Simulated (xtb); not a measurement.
# CH3F2InSe (SMILES C[Se][In]([F])[F]): GFN1-xTB

What is the vertical singlet–triplet gap of CH3F2InSe at GFN1-xTB? 

The calculation is run with xtb 6.7.1.

18 further runs of the same task are left out: 18 set aside as unsound or not needed.

## 1. The system as given

CH3F2InSe has 8 atoms, charge 0, and is taken as a singlet. As SMILES, `C[Se][In]([F])[F]`. Geometry: a GFN2-xTB relaxation, a rough one for these elements and not checked as a minimum.

Bond lengths: C1–Se2 1.962 Å, Se2–In3 2.531 Å, In3–F4 2.013 Å, In3–F5 2.004 Å, C1–H6 1.087 Å, C1–H7 1.087 Å, C1–H8 1.087 Å. Angles: C1–Se2–In3 94.3°, Se2–In3–F4 110.2°, Se2–In3–F5 131.8°, F4–In3–F5 118.1°, Se2–C1–H6 109.7°, Se2–C1–H7 106.9°, Se2–C1–H8 110.0°, H6–C1–H7 109.9°, H6–C1–H8 110.4°, H7–C1–H8 110.0°.

## 2. Energy and forces at GFN1-xTB

The input, detailed.inp:

```
$chrg 0
$spin 0
$end
```

The input, coord:

```
$coord angs
    -0.6402700    -0.7271200     1.1364200  C
     0.7492500     0.6529900     1.2619700  Se
     0.8848700     1.0155600    -1.2391000  In
    -0.2691300    -0.3259100    -2.1978900  F
     1.9331900     2.3178700    -2.3437600  F
    -0.3454700    -1.4786900     0.4088700  H
    -0.7252700    -1.1792600     2.1213700  H
    -1.5871700    -0.2754400     0.8521000  H
$end
```

Run with:

```console
$ xtb coord -I detailed.inp --grad --json --gfn 1 > run.log
```

Log, shortened:

```text
* xtb version 6.7.1
[...]
          :  # basis functions                  38          :
[...]
          :  # electrons                        30          :
[...]
          :  Hamiltonian                  GFN1-xTB          :
[...]
          :  net charge                          0          :
          :  unpaired electrons                  0          :
[...]
   *** convergence criteria satisfied after 11 iterations ***
[...]
         ::                     SUMMARY                     ::
         :::::::::::::::::::::::::::::::::::::::::::::::::::::
         :: total energy             -18.950098392156 Eh    ::
         :: gradient norm              0.022626180204 Eh/a0 ::
         :: HOMO-LUMO gap              2.911477127372 eV    ::
         ::.................................................::
         :: SCC energy               -19.010530515287 Eh    ::
         :: -> electrostatic           0.071678581232 Eh    ::
         :: repulsion energy           0.062914038657 Eh    ::
         :: dispersion energy         -0.002481915525 Eh    ::
         :: halogen bond corr.         0.000000000000 Eh    ::
         :: add. restraining           0.000000000000 Eh    ::
         :: total charge              -0.000000000000 e     ::
         :::::::::::::::::::::::::::::::::::::::::::::::::::::
[...]
        15        2.0000           -0.4237913             -11.5319 (HOMO)
        16                         -0.3167964              -8.6205 (LUMO)
[...]
     #   Z sym  total        # sym  WBO       # sym  WBO       # sym  WBO
 ---------------------------------------------------------------------------
     1   6 C    3.978 --     8 H    1.004     7 H    1.000     6 H    0.999
                             2 Se   0.977
     2  34 Se   2.187 --     1 C    0.977     3 In   0.759     5 F    0.234
                             4 F    0.220
     3  49 In   2.125 --     2 Se   0.759     5 F    0.690     4 F    0.684
     4   9 F    1.011 --     3 In   0.684     2 Se   0.220
     5   9 F    1.021 --     3 In   0.690     2 Se   0.234
     6   1 H    1.008 --     1 C    0.999
     7   1 H    1.004 --     1 C    1.000
     8   1 H    1.009 --     1 C    1.004
 ---------------------------------------------------------------------------
[...]
          | TOTAL ENERGY              -18.950098392156 Eh   |
          | GRADIENT NORM               0.022626180204 Eh/α |
          | HOMO-LUMO GAP               2.911477127372 eV   |
           -------------------------------------------------
[...]
```

Standard error:

```text
normal termination of xtb
```

It took 0.067 s on 1 thread of Intel Xeon Platinum 8175M at 2.50GHz (Skylake/Cascade Lake), shared host.

## 3. The triplet

The input, detailed.inp:

```
$chrg 0
$spin 2
$end
```

coord is that of step 2.

Run with:

```console
$ xtb coord --grad --gfn 1 -I detailed.inp > run.log 2> xtb.err
```

Log, shortened:

```text
* xtb version 6.7.1
[...]
          :  # basis functions                  38          :
[...]
          :  # electrons                        30          :
[...]
          :  Hamiltonian                  GFN1-xTB          :
[...]
          :  net charge                          0          :
          :  unpaired electrons                  2          :
[...]
   *** convergence criteria satisfied after 19 iterations ***
[...]
         ::                     SUMMARY                     ::
         :::::::::::::::::::::::::::::::::::::::::::::::::::::
         :: total energy             -18.833513095190 Eh    ::
         :: gradient norm              0.081036512299 Eh/a0 ::
         :: HOMO-LUMO gap              1.757211358241 eV    ::
         ::.................................................::
         :: SCC energy               -18.893945218322 Eh    ::
         :: -> electrostatic           0.078155576874 Eh    ::
         :: repulsion energy           0.062914038657 Eh    ::
         :: dispersion energy         -0.002481915525 Eh    ::
         :: halogen bond corr.         0.000000000000 Eh    ::
         :: add. restraining           0.000000000000 Eh    ::
         :: total charge               0.000000000000 e     ::
         :::::::::::::::::::::::::::::::::::::::::::::::::::::
[...]
        16        1.0000           -0.3214011              -8.7458 (HOMO)
        17                         -0.2568248              -6.9886 (LUMO)
[...]
          | TOTAL ENERGY              -18.833513095190 Eh   |
          | GRADIENT NORM               0.081036512299 Eh/α |
          | HOMO-LUMO GAP               1.757211358241 eV   |
           -------------------------------------------------
[...]
```

Standard error:

```text
normal termination of xtb
```

It took 0.08 s on 1 thread of Intel Xeon Platinum 8175M at 2.50GHz (Skylake/Cascade Lake), shared host.

## 4. Results

Level: GFN1-xTB.

```
                                        quantity         value
                           singlet: total energy  -18.95010 Eh
                          singlet: dipole moment        5.60 D
                            singlet: HOMO energy     -11.53 eV
                            singlet: LUMO energy      -8.62 eV
                          singlet: HOMO–LUMO gap       2.91 eV
                      singlet: dispersion energy  -6.52 kJ/mol
               singlet: largest force on an atom    0.675 eV/Å
                           triplet: total energy  -18.83351 Eh
                          triplet: dipole moment        6.84 D
            triplet: HOMO energy (partly filled)      -8.75 eV
                            triplet: LUMO energy      -6.99 eV
                      triplet: dispersion energy  -6.52 kJ/mol
               triplet: largest force on an atom    3.093 eV/Å
vertical energy of the triplet above the singlet      3.172 eV
```

The method runs without spin polarisation, so open shells lack the exchange term that lowers high spin: such gaps come out too high and can have the wrong sign. The largest force (singlet) is 0.68 eV/Å: the shape isn't a stationary point for this species at this level. At this shape the triplet lies 3.17 eV (73 kcal/mol) above the singlet. Mulliken charges (singlet) run from -0.39 on F4 to +0.62 on In3.
